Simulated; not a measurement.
# AlB9As10: the cost of one run

Method: DFT r2SCAN, scalar-relativistic, plane waves, PAW.

## (1) The structure to begin with

The cell holds 20 atoms (AlAs10B9): a = 5.846 Å, b = 5.846 Å, c = 8.930 Å, α = 83.74°, β = 70.89°, γ = 70.53°.

The sites of an ideal zinc blende lattice, at a guessed lattice constant, take 1 Al, 9 B; 10 As (sublattices apart by semicolons), with a shake of 0.02 Å. Warren-Cowley parameters of the first shell (negative: unlike neighbours preferred): Al-B -0.11. In a cell this small the draw can fall short of the order aimed at.

The coordinates stand in the first input below.

## (2) Relaxation without symmetry, coarse mesh

A cheap relaxation: coarse mesh, no symmetry, loose thresholds.

input.yaml reads:

```yaml
crystal:
  lattice:
    - [2.38676601, 2.38676601, 4.77353202]
    - [-2.38676601, -2.38676601, 4.77353202]
    - [7.16029803, -4.77353202, 2.38676601]
  atoms:
    - { symbol: B, position: [0.2005010599, 0.9996449903, 0.6010502999] }
    - { symbol: B, position: [0.5919028988, 0.9979905399, 0.7970714478] }
    - { symbol: B, position: [0.9966947809, 0.9951735284, 0.0024866711] }
    - { symbol: B, position: [0.3935914362, 0.0033032686, 0.2017361451] }
    - { symbol: B, position: [0.2977551813, 0.5072329865, 0.4051604591] }
    - { symbol: B, position: [0.7961221424, 0.9994481007, 0.4006780442] }
    - { symbol: B, position: [0.6962130904, 0.4984947695, 0.6013699982] }
    - { symbol: B, position: [0.4956094447, 0.5030364261, 0.9993051547] }
    - { symbol: B, position: [0.9042460537, 0.4987551039, 0.1976874334] }
    - { symbol: Al, position: [0.1007526223, 0.4997753414, 0.798679978] }
    - { symbol: As, position: [0.5795205936, 0.8763132748, 0.5965423309] }
    - { symbol: As, position: [0.480235433, 0.3740068639, 0.8015297168] }
    - { symbol: As, position: [0.9837743892, 0.8674612722, 0.8037981208] }
    - { symbol: As, position: [0.3737917106, 0.8766819553, 0.0005605028] }
    - { symbol: As, position: [0.7709461107, 0.8750185298, 0.2050483364] }
    - { symbol: As, position: [0.6687708815, 0.3778681602, 0.4002380194] }
    - { symbol: As, position: [0.1727721475, 0.8728833845, 0.3998120689] }
    - { symbol: As, position: [0.0740423355, 0.3800900771, 0.6004595312] }
    - { symbol: As, position: [0.8698193037, 0.376208602, 0.0007910428] }
    - { symbol: As, position: [0.2754395024, 0.3756940404, 0.2014597239] }
  symmetry: { detect: false }
basis:
  ecutwfc: 500
kpoints:
  mp_grid: { grid: [3, 3, 2], shift: [0.0, 0.0, 0.5] }
hamiltonian:
  xc: r2scan
scf:
  occupations: { method: gaussian, width: 0.1 }
  lower_state_search: "off"
output:
  forces: true
  stress: true
  eigenvalues: true
relax:
  adjacent_minimum: "off"
  f_tol: 0.04
  max_steps: 50
  cell: { stress_tol: 0.3 }
```

The run is started by

```
$ dft run input.yaml --threads 4 --pin off --max-ram 9216MiB --backend cpu --events-out ev --progress --plain --runs-dir out
```

**Question.** How long does this run take on 4 threads of Arm Neoverse V2, shared host, and how much memory does it need?

About 2 min, with a peak of 1.6 GiB.
